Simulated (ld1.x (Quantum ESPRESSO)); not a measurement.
# Pseudopotential generation for I: PAW, PBE

Aim: build the potential from the settings below, then test how well it stands in for the atom: other configurations, scattering, ghost states and the plane-wave cutoff that it needs.

Method: ld1.x (Quantum ESPRESSO) 7.5, PBE, scalar-relativistic.

### 1 The design

The settings as typed:

```
element                 : iodine (I, Z = 53)
type                    : PAW
frozen core             : [Ar] 3d10
valence charge          : 25
reference configuration : 4s2 4p6 4d10 5s1.5 5p5.5
partial waves           : 4s (bound): rcut 1.05, rcutus 1.25 bohr; 5s (bound): rcut 1.05, rcutus 1.25 bohr; 4p (bound): rcut 1.05, rcutus 1.15 bohr; 5p (bound): rcut 1.05, rcutus 1.15 bohr; 4d (bound): rcut 1.20, rcutus 1.25 bohr; 4d channel at -2.9 Ry: rcut 1.20, rcutus 1.25 bohr
local potential         : all-electron potential smoothed inside 1.20 bohr (lloc = -1)
core correction         : Bessel-smoothed model core inside 0.90 bohr
augmentation charge     : BESSEL, radius 1.10 bohr
```

The nodes and maxima of the atom's own shells, from an earlier all-electron run, set the scale for the radii.

All-electron outer shells of the reference configuration (PBE, scalar-relativistic, ld1.x):

```tsv
shell	level (eV)	outermost node (bohr)	outermost maximum (bohr)
3p	-860.06	0.13	0.28
3d	-606.67	–	0.23
4s	-181.29	0.37	0.68
4p	-128.26	0.37	0.72
4d	-50.94	0.35	0.78
5s	-17.77	0.88	1.70
5p	-7.36	0.96	2.02
```

### 2 Generating the potential

File I.in:

```
 &input
   title='I', zed=53., rel=1, dft='PBE', iswitch=3,
   config='[Kr] 4d10 5s1.5 5p5.5',
   nld=3, rlderiv=1.35, eminld=-15.0, emaxld=5.0, deld=0.04
 /
 &inputp
   pseudotype=3, lpaw=.true., tm=.true., lloc=-1, rcloc=1.20,
   nlcc=.true., new_core_ps=.true., rcore=0.90,
   which_augfun='BESSEL', rmatch_augfun=1.10,
   file_pseudopw='I.UPF', file_wfcaegen='ae.wfc', file_wfcncgen='nc.wfc', file_beta='beta', file_chi='chi', file_wfcusgen='us.wfc'
 /
6
4S  1  0   2.00   0.00  1.05  1.25  0.0
5S  2  0   1.50   0.00  1.05  1.25  0.0
4P  2  1   6.00   0.00  1.05  1.15  0.0
5P  3  1   5.50   0.00  1.05  1.15  0.0
4D  3  2  10.00   0.00  1.20  1.25  0.0
4D  3  2   0.00  -2.90  1.20  1.25  0.0
 &test
   configts(1)='4s2 4p6 4d10 5s1.5 5p5.5'
 /
```

Command:

```
$ ld1.x < I.in > I.out
```

What the program wrote to I.out (without the banner and most projector matrices):

```text
     Program LD1 v.7.5
     --------------------------- All-electron run ----------------------------

     I
     scalar relativistic calculation

     atomic number is 53.00
     dft =PBE   lsd =0 sic =0 latt =0  beta=0.20 tr2=1.0E-14
     Exchange-correlation= PBE
                           (   1   4   3   4   0   0   0)
     mesh =1247 r(mesh) =  99.95380 a.u. xmin = -7.00 dx = 0.01250
     1 Ry =  13.60569312 eV, c = 137.03599908

     n l     nl                  e(Ry)          e(Ha)          e(eV)
     1 0     1S 1( 2.00)     -2424.4102     -1212.2051    -32985.7813
     2 0     2S 1( 2.00)      -374.6206      -187.3103     -5096.9724
     2 1     2P 1( 6.00)      -336.2308      -168.1154     -4574.6527
     3 0     3S 1( 2.00)       -75.6517       -37.8259     -1029.2945
     3 1     3P 1( 6.00)       -63.2130       -31.6065      -860.0561
     4 0     4S 1( 2.00)       -13.3244        -6.6622      -181.2881
     4 1     4P 1( 6.00)        -9.4267        -4.7133      -128.2567
     3 2     3D 1(10.00)       -44.5897       -22.2948      -606.6733
     4 2     4D 1(10.00)        -3.7440        -1.8720       -50.9393
     5 0     5S 1( 1.50)        -1.3062        -0.6531       -17.7715
     5 1     5P 1( 5.50)        -0.5406        -0.2703        -7.3558

     final scf error:  8.4E-15 reached in  24 iterations

     Etot =  -14232.419421 Ry,   -7116.209710 Ha, -193641.931036 eV

     Ekin =   14939.444316 Ry,    7469.722158 Ha,  203261.494793 eV
     Encl =  -34435.356753 Ry,  -17217.678376 Ha, -468516.896560 eV
     Eh   =    5625.462254 Ry,    2812.731127 Ha,   76538.313097 eV
     Exc  =    -361.969238 Ry,    -180.984619 Ha,   -4924.842367 eV

     normalization and overlap integrals

     s(1S/1S) =  1.000000  <r> =   0.0272  <r2> =    0.0010  r(max) =   0.0175
     s(2S/2S) =  1.000000  <r> =   0.1172  <r2> =    0.0162  r(max) =   0.0995
     s(2P/2P) =  1.000000  <r> =   0.1025  <r2> =    0.0128  r(max) =   0.0794
     s(3S/3S) =  1.000000  <r> =   0.3141  <r2> =    0.1127  r(max) =   0.2843
     s(3P/3P) =  1.000000  <r> =   0.3121  <r2> =    0.1130  r(max) =   0.2807
     s(4S/4S) =  1.000000  <r> =   0.7399  <r2> =    0.6184  r(max) =   0.6820
     s(4P/4P) =  1.000000  <r> =   0.7918  <r2> =    0.7144  r(max) =   0.7169
     s(3D/3D) =  1.000000  <r> =   0.2886  <r2> =    0.0986  r(max) =   0.2327
     s(4D/4D) =  1.000000  <r> =   0.9205  <r2> =    0.9923  r(max) =   0.7825
     s(5S/5S) =  1.000000  <r> =   1.9579  <r2> =    4.3459  r(max) =   1.6984
     s(5P/5P) =  1.000000  <r> =   2.4546  <r2> =    6.9649  r(max) =   2.0233

     ------------------------ End of All-electron run ------------------------

     --------------------- Generating PAW atomic setup --------------------

      Generating local potential from pseudized AE potential:
      Matching radius rcloc =   1.2000

      Local pseudo, rcloc= 1.197 Estimated cut-off energy=    17.44 Ry

      Computing core charge for nlcc:

       r > 0.91 : true rho core
      Core charge pseudized with two Bessel functions
      Integrated core pseudo-charge :   0.92
      Wfc-us  4S rcutus= 1.258  Estimated cut-off energy=    35.62 Ry
      Wfc-us  5S rcutus= 1.258  Estimated cut-off energy=    72.49 Ry
      Wfc-us  4P rcutus= 1.138  Estimated cut-off energy=    65.10 Ry
      Wfc-us  5P rcutus= 1.138  Estimated cut-off energy=   117.10 Ry
      Wfc-us  4D rcutus= 1.258  Estimated cut-off energy=    74.96 Ry
      Wfc-us  4D rcutus= 1.258  Estimated cut-off energy=    80.25 Ry

     Required augmentation: BESSEL   radius:    1.100000
     Suggested rho cutoff for augmentation:  80.53 Ry

     Estimated PAW energy = -902.589066 Ryd

     The PAW screened D coefficients
    18.72330    13.08689     0.00000     0.00000     0.00000     0.00000
    13.08689     7.61924     0.00000     0.00000     0.00000     0.00000
     0.00000     0.00000     2.80272     2.03971     0.00000     0.00000
     0.00000     0.00000     2.03971     0.68327     0.00000     0.00000
     0.00000     0.00000     0.00000     0.00000    -1.86464    -1.03894
     0.00000     0.00000     0.00000     0.00000    -1.03894    -0.57613

     The PAW descreened D coefficients (US)
     5.76370     2.30097     0.00000     0.00000     0.00000     0.00000
     2.30097     0.03489     0.00000     0.00000     0.00000     0.00000
     0.00000     0.00000    -0.21649    -1.14090     0.00000     0.00000
     0.00000     0.00000    -1.14090    -1.25712     0.00000     0.00000
     0.00000     0.00000     0.00000     0.00000     3.09271     1.88354
     0.00000     0.00000     0.00000     0.00000     1.88354     1.14433

     ------------------- End of pseudopotential generation -------------------

     [... the all-electron block is printed once more ...]


     Computing logarithmic derivative in   1.34781
     Computing logarithmic derivative in   1.34781
     Computing the partial wave expansion
     R is outside the sphere for l=    0 j= 0.00
     R is outside the sphere for l=    0 j= 0.00
     R is outside the sphere for l=    1 j= 0.00
     R is outside the sphere for l=    1 j= 0.00
     R is outside the sphere for l=    2 j= 0.00
     R is outside the sphere for l=    2 j= 0.00

     ---------------------- Testing the pseudopotential ----------------------

     I
     scalar relativistic calculation

     atomic number is 53.00   valence charge is 25.00
     dft = SLA  PW   PBX  PBC   lsd =0 sic =0 latt =0  beta=0.20 tr2=1.0E-14
     mesh =1247 r(mesh) =  99.95380 xmin = -7.00 dx = 0.01250

     n l     nl             e AE (Ry)        e PS (Ry)    De AE-PS (Ry)
     1 0     4S   1( 2.00)      -13.32443      -13.32386       -0.00057
     2 1     4P   1( 6.00)       -9.42670       -9.42612       -0.00058
     3 2     4D   1(10.00)       -3.74397       -3.74347       -0.00049
     2 0     5S   1( 1.50)       -1.30618       -1.30616       -0.00002
     3 1     5P   1( 5.50)       -0.54064       -0.54058       -0.00006

     eps = 8.3E-16  iter = 10

     Etot =  -14232.419421 Ry,   -7116.209710 Ha, -193641.931036 eV
     Etotps =  -902.589143 Ry,    -451.294571 Ha,  -12280.350895 eV

     Ekin =     761.709962 Ry,     380.854981 Ha,   10363.591998 eV
     Encl =   -1786.798182 Ry,    -893.399091 Ha,  -24310.627736 eV
     Ehrt =     484.471144 Ry,     242.235572 Ha,    6591.565712 eV
     Ecxc =    -361.972067 Ry,    -180.986034 Ha,   -4924.880869 eV
     (Ecc =      -1.430822 Ry,      -0.715411 Ha,     -19.467324 eV)

     ---------------------- End of pseudopotential test ----------------------
```

It took 1.7 s on 1 thread of Neoverse-V2, shared host. This counts the later configuration tests of the new file too.

Partial waves on a coarse radial grid (AE all-electron, PS pseudo):

| r (bohr) | 5s AE | 5s PS |
| --- | --- | --- |
| 0.062 | 0.1647 | 0.2381 |
| 0.125 | 0.0439 | 0.4637 |
| 0.188 | -0.2190 | 0.6581 |
| 0.250 | -0.2719 | 0.8069 |
| 0.312 | -0.1455 | 0.9058 |
| 0.375 | 0.0546 | 0.9513 |
| 0.438 | 0.2397 | 0.9423 |
| 0.500 | 0.3643 | 0.8848 |
| 0.562 | 0.4199 | 0.7868 |
| 0.625 | 0.4116 | 0.6560 |
| 0.688 | 0.3513 | 0.5046 |
| 0.750 | 0.2568 | 0.3462 |
| 0.812 | 0.1412 | 0.1873 |
| 0.875 | 0.0139 | 0.0326 |
| 0.938 | -0.1145 | -0.1105 |
| 1.000 | -0.2356 | -0.2376 |
| 1.062 | -0.3476 | -0.3505 |
| 1.125 | -0.4497 | -0.4513 |
| 1.188 | -0.5387 | -0.5390 |
| 1.250 | -0.6132 | -0.6132 |
| 1.312 | -0.6752 | -0.6752 |
| 1.375 | -0.7259 | -0.7259 |
| 1.438 | -0.7651 | -0.7651 |
| 1.500 | -0.7936 | -0.7936 |
| 1.562 | -0.8131 | -0.8131 |
| 1.625 | -0.8248 | -0.8248 |

### 3 Transferability test

File I.test.in:

```
 &input
   title='I', zed=53., rel=1, dft='PBE', iswitch=2,
   config='[Kr] 4d10 5s1.5 5p5.5'
 /
 &test
   file_pseudo='I.UPF', nconf=8,
   configts(1)='4s2 4p6 4d10 5s1.5 5p5.5',
   configts(2)='4s2 4p6 4d10 5s2 5p5',
   configts(3)='4s2 4p6 4d10 5s2 5p4',
   configts(4)='4s2 4p6 4d10 5s2 5p3',
   configts(5)='4s2 4p6 4d10 5s1 5p5',
   configts(6)='4s1 4p6 4d10 5s2 5p5',
   configts(7)='4s2 4p6 4d10 5s2 5p5.3',
   configts(8)='4s2 4p5 4d10 5s2 5p5'
 /
```

Command:

```
$ ld1.x < I.test.in > I.test.out
```

I.test.out, the pseudopotential blocks:

```text
     ---------------------- Testing the pseudopotential ----------------------

     I
     scalar relativistic calculation

     atomic number is 53.00   valence charge is 25.00
     dft =SLA  PW   PBX  PBC   lsd =0 sic =0 latt =0  beta=0.20 tr2=1.0E-14
     mesh =1247 r(mesh) =  99.95380 xmin = -7.00 dx = 0.01250

     n l     nl             e AE (Ry)        e PS (Ry)    De AE-PS (Ry)
     1 0     4S   1( 2.00)      -13.32443      -13.32386       -0.00057
     2 1     4P   1( 6.00)       -9.42670       -9.42612       -0.00058
     3 2     4D   1(10.00)       -3.74397       -3.74347       -0.00049
     2 0     5S   1( 1.50)       -1.30618       -1.30616       -0.00002
     3 1     5P   1( 5.50)       -0.54064       -0.54058       -0.00006

     eps = 7.8E-16  iter = 10

     Etot =  -14232.419421 Ry,   -7116.209710 Ha, -193641.931036 eV
     Etotps =  -902.589143 Ry,    -451.294571 Ha,  -12280.350894 eV

     Ekin =     761.709962 Ry,     380.854981 Ha,   10363.591998 eV
     Encl =   -1786.798182 Ry,    -893.399091 Ha,  -24310.627736 eV
     Ehrt =     484.471144 Ry,     242.235572 Ha,    6591.565712 eV
     Ecxc =    -361.972067 Ry,    -180.986034 Ha,   -4924.880869 eV
     (Ecc =      -1.430822 Ry,      -0.715411 Ha,     -19.467324 eV)

     ---------------------- End of pseudopotential test ----------------------

     ---------------------- Testing the pseudopotential ----------------------

     I
     [...]
     n l     nl             e AE (Ry)        e PS (Ry)    De AE-PS (Ry)
     1 0     4S   1( 2.00)      -13.27346      -13.27182       -0.00164
     2 1     4P   1( 6.00)       -9.37618       -9.37340       -0.00278
     3 2     4D   1(10.00)       -3.69545       -3.69314       -0.00231
     2 0     5S   1( 2.00)       -1.27940       -1.28009        0.00069
     3 1     5P   1( 5.00)       -0.52079       -0.52066       -0.00014

     eps = 2.9E-15  iter = 16

     Etot =  -14232.800439 Ry,   -7116.400219 Ha, -193647.115053 eV
     Etotps =  -902.970318 Ry,    -451.485159 Ha,  -12285.537044 eV
     dEtot_ae =      -0.381018 Ry
     dEtot_ps =      -0.381175 Ry,   Delta E=       0.000157 Ry

     [...]
     ---------------------- End of pseudopotential test ----------------------

     ---------------------- Testing the pseudopotential ----------------------

     I
     [...]
     n l     nl             e AE (Ry)        e PS (Ry)    De AE-PS (Ry)
     1 0     4S   1( 2.00)      -13.97663      -13.97487       -0.00176
     2 1     4P   1( 6.00)      -10.07894      -10.07577       -0.00317
     3 2     4D   1(10.00)       -4.39627       -4.39363       -0.00264
     2 0     5S   1( 2.00)       -1.92933       -1.93020        0.00088
     3 1     5P   1( 4.00)       -1.12812       -1.12792       -0.00019

     eps = 7.7E-15  iter = 16

     Etot =  -14231.982320 Ry,   -7115.991160 Ha, -193635.983973 eV
     Etotps =  -902.152127 Ry,    -451.076064 Ha,  -12274.404993 eV
     dEtot_ae =       0.437101 Ry
     dEtot_ps =       0.437016 Ry,   Delta E=       0.000085 Ry

     [...]
     ---------------------- End of pseudopotential test ----------------------

     ---------------------- Testing the pseudopotential ----------------------

     I
     [...]
     n l     nl             e AE (Ry)        e PS (Ry)    De AE-PS (Ry)
     1 0     4S   1( 2.00)      -14.77297      -14.77117       -0.00180
     2 1     4P   1( 6.00)      -10.87440      -10.87087       -0.00352
     3 2     4D   1(10.00)       -5.18798       -5.18502       -0.00296
     2 0     5S   1( 2.00)       -2.64620       -2.64735        0.00115
     3 1     5P   1( 3.00)       -1.79929       -1.79906       -0.00023

     eps = 5.3E-15  iter = 16

     Etot =  -14230.523651 Ry,   -7115.261826 Ha, -193616.137782 eV
     Etotps =  -900.693257 Ry,    -450.346629 Ha,  -12254.556058 eV
     dEtot_ae =       1.895769 Ry
     dEtot_ps =       1.895886 Ry,   Delta E=      -0.000116 Ry

     [...]
     ---------------------- End of pseudopotential test ----------------------

     ---------------------- Testing the pseudopotential ----------------------

     I
     [...]
     n l     nl             e AE (Ry)        e PS (Ry)    De AE-PS (Ry)
     1 0     4S   1( 2.00)      -14.07947      -14.07999        0.00052
     2 1     4P   1( 6.00)      -10.18083      -10.18228        0.00145
     3 2     4D   1(10.00)       -4.49403       -4.49520        0.00116
     2 0     5S   1( 1.00)       -1.98438       -1.98366       -0.00071
     3 1     5P   1( 5.00)       -1.17158       -1.17154       -0.00004

     eps = 5.7E-15  iter = 15

     Etot =  -14231.175313 Ry,   -7115.587657 Ha, -193625.004094 eV
     Etotps =  -901.345072 Ry,    -450.672536 Ha,  -12263.424453 eV
     dEtot_ae =       1.244107 Ry
     dEtot_ps =       1.244071 Ry,   Delta E=       0.000037 Ry

     [...]
     ---------------------- End of pseudopotential test ----------------------

     ---------------------- Testing the pseudopotential ----------------------

     I
     [...]
     n l     nl             e AE (Ry)        e PS (Ry)    De AE-PS (Ry)
     1 0     4S   1( 1.00)      -14.67925      -14.68057        0.00133
     2 1     4P   1( 6.00)      -10.74489      -10.74034       -0.00455
     3 2     4D   1(10.00)       -4.98185       -4.97673       -0.00512  !
     2 0     5S   1( 2.00)       -2.09688       -2.10071        0.00383
     3 1     5P   1( 5.00)       -1.23731       -1.23703       -0.00028

     eps = 6.5E-15  iter = 17

     Etot =  -14218.842605 Ry,   -7109.421302 Ha, -193457.209046 eV
     Etotps =  -889.006431 Ry,    -444.503216 Ha,  -12095.548690 eV
     dEtot_ae =      13.576816 Ry
     dEtot_ps =      13.582711 Ry,   Delta E=      -0.005896 Ry

     [...]
     ---------------------- End of pseudopotential test ----------------------

     ---------------------- Testing the pseudopotential ----------------------

     I
     [...]
     n l     nl             e AE (Ry)        e PS (Ry)    De AE-PS (Ry)
     1 0     4S   1( 2.00)      -13.08460      -13.08301       -0.00159
     2 1     4P   1( 6.00)       -9.18736       -9.18469       -0.00267
     3 2     4D   1(10.00)       -3.50690       -3.50469       -0.00221
     2 0     5S   1( 2.00)       -1.10122       -1.10187        0.00065
     3 1     5P   1( 5.30)       -0.35438       -0.35427       -0.00012

     eps = 3.9E-15  iter = 14

     Etot =  -14232.931472 Ry,   -7116.465736 Ha, -193648.897846 eV
     Etotps =  -903.101354 Ry,    -451.550677 Ha,  -12287.319878 eV
     dEtot_ae =      -0.512051 Ry
     dEtot_ps =      -0.512211 Ry,   Delta E=       0.000160 Ry

     [...]
     ---------------------- End of pseudopotential test ----------------------

     ---------------------- Testing the pseudopotential ----------------------

     I
     [...]
     n l     nl             e AE (Ry)        e PS (Ry)    De AE-PS (Ry)
     1 0     4S   1( 2.00)      -14.64197      -14.63776       -0.00421
     2 1     4P   1( 5.00)      -10.71152      -10.69839       -0.01313  !
     3 2     4D   1(10.00)       -4.95516       -4.94321       -0.01194  !
     2 0     5S   1( 2.00)       -2.09515       -2.10137        0.00622  !
     3 1     5P   1( 5.00)       -1.23657       -1.23599       -0.00058

     eps = 4.5E-15  iter = 17

     Etot =  -14222.775261 Ry,   -7111.387630 Ha, -193510.715557 eV
     Etotps =  -892.945943 Ry,    -446.472971 Ha,  -12149.148472 eV
     dEtot_ae =       9.644160 Ry
     dEtot_ps =       9.643200 Ry,   Delta E=       0.000960 Ry

     [...]
     ---------------------- End of pseudopotential test ----------------------
```

Energies count from the reference configuration 4s2 4p6 4d10 5s1.5 5p5.5; the error is all-electron less pseudo.

| valence configuration | charge | ΔE all-electron (eV) | error AE − PS (meV) |
| --- | --- | --- | --- |
| 4s2 4p6 4d10 5s2 5p5 | 0 | -5.184 | +2.1 |
| 4s2 4p6 4d10 5s2 5p4 | +1 | 5.947 | +1.2 |
| 4s2 4p6 4d10 5s2 5p3 | +2 | 25.793 | -1.6 |
| 4s2 4p6 4d10 5s1 5p5 | +1 | 16.927 | +0.5 |
| 4s1 4p6 4d10 5s2 5p5 | +1 | 184.722 | -80 |
| 4s2 4p6 4d10 5s2 5p5.3 | -0.3 | -6.967 | +2.2 |
| 4s2 4p5 4d10 5s2 5p5 | +1 | 131.215 | +13 |

### 4 Scattering by logarithmic derivatives

Taken from the files of the generation run. The phase is arctan(r·u′/u) with u = r·R, unwrapped, with energies in Ry. A pole is an energy at which the radial function vanishes at the test radius. The pseudo phase is shifted by a multiple of π to meet the all-electron one at the reference energy. Levels narrower than the energy grid can be missing from the poles. Left out: p, where the overlap operator is not positive , so their phases aren't trusted. The last column is the largest difference on the grid between −1 and +1 Ry.

| channel | radius (bohr) | reference (Ry) | poles AE | poles PS | window around the reference with phases within 0.05 rad (Ry) | largest difference near zero (rad) |
| --- | --- | --- | --- | --- | --- | --- |
| s | 1.35 | -1.31 | -12.55 | -12.55 | the whole range | 0.000 |
| d | 1.35 | -3.74 | -1.67 | -1.67 | the whole range | 0.001 |

Phases (rad) along the scan:

| E (Ry) | d AE | d PS | s AE | s PS |
| --- | --- | --- | --- | --- |
| -15.00 | 1.354 | 1.354 | 1.083 | 1.083 |
| -14.04 | 1.343 | 1.343 | 0.037 | 0.038 |
| -13.08 | 1.331 | 1.331 | -1.444 | -1.444 |
| -12.12 | 1.316 | 1.316 | -1.624 | -1.624 |
| -11.16 | 1.298 | 1.298 | -1.691 | -1.691 |
| -10.20 | 1.274 | 1.274 | -1.731 | -1.730 |
| -9.24 | 1.242 | 1.242 | -1.761 | -1.761 |
| -8.28 | 1.196 | 1.196 | -1.788 | -1.787 |
| -7.32 | 1.121 | 1.121 | -1.814 | -1.814 |
| -6.36 | 0.976 | 0.976 | -1.842 | -1.842 |
| -5.40 | 0.591 | 0.591 | -1.874 | -1.874 |
| -4.44 | -0.516 | -0.516 | -1.912 | -1.912 |
| -3.48 | -1.240 | -1.240 | -1.959 | -1.959 |
| -2.52 | -1.472 | -1.472 | -2.022 | -2.022 |
| -1.56 | -1.580 | -1.581 | -2.108 | -2.108 |
| -0.60 | -1.647 | -1.648 | -2.236 | -2.236 |
| 0.36 | -1.698 | -1.698 | -2.437 | -2.437 |
| 1.32 | -1.741 | -1.742 | -2.765 | -2.765 |
| 2.28 | -1.783 | -1.784 | -3.238 | -3.236 |
| 3.24 | -1.828 | -1.830 | -3.708 | -3.704 |
| 4.20 | -1.880 | -1.884 | -4.031 | -4.027 |

### 5 Cutoff and ghost test in a Bessel basis

A separate test, outside the generator: the pseudo-atom's Hamiltonian at the reference potential is diagonalised in spherical Bessel functions j_l(qr) that vanish at 20 bohr, with q² up to the cutoff.

No cutoffs are read. The overlap operator is not positive in p (lowest eigenvalue -0.106), so the test is not defined there. The ghost test is not conclusive.

### 6 What came out

| quantity | value |
| --- | --- |
| cutoffs | not determined |
| bound ghosts | not determined |
| largest test error (AE − PS) | -80 meV, for 4s1 4p6 4d10 5s2 5p5 |
| largest phase difference near zero energy, channels read | 0.001 rad |
| lowest eigenvalue of the overlap (Bessel basis) | -0.106 (p) |

**Reading.** The overlap operator is not positive definite in p, so a plane-wave run would break down once the basis is large enough. By total energies transferability is fair: the largest error is 80 meV on 184.7 eV, for 4s1 4p6 4d10 5s2 5p5. That test lies far up in energy; among those under 40 eV, nearer to bonding, the largest error is 2.2 meV. No cutoffs are read. Ghosts could not be judged. Near zero energy the phases of the channels with partial waves that could be evaluated agree within 0.001 rad. These are tests on the free atom; a crystal test is still owed.
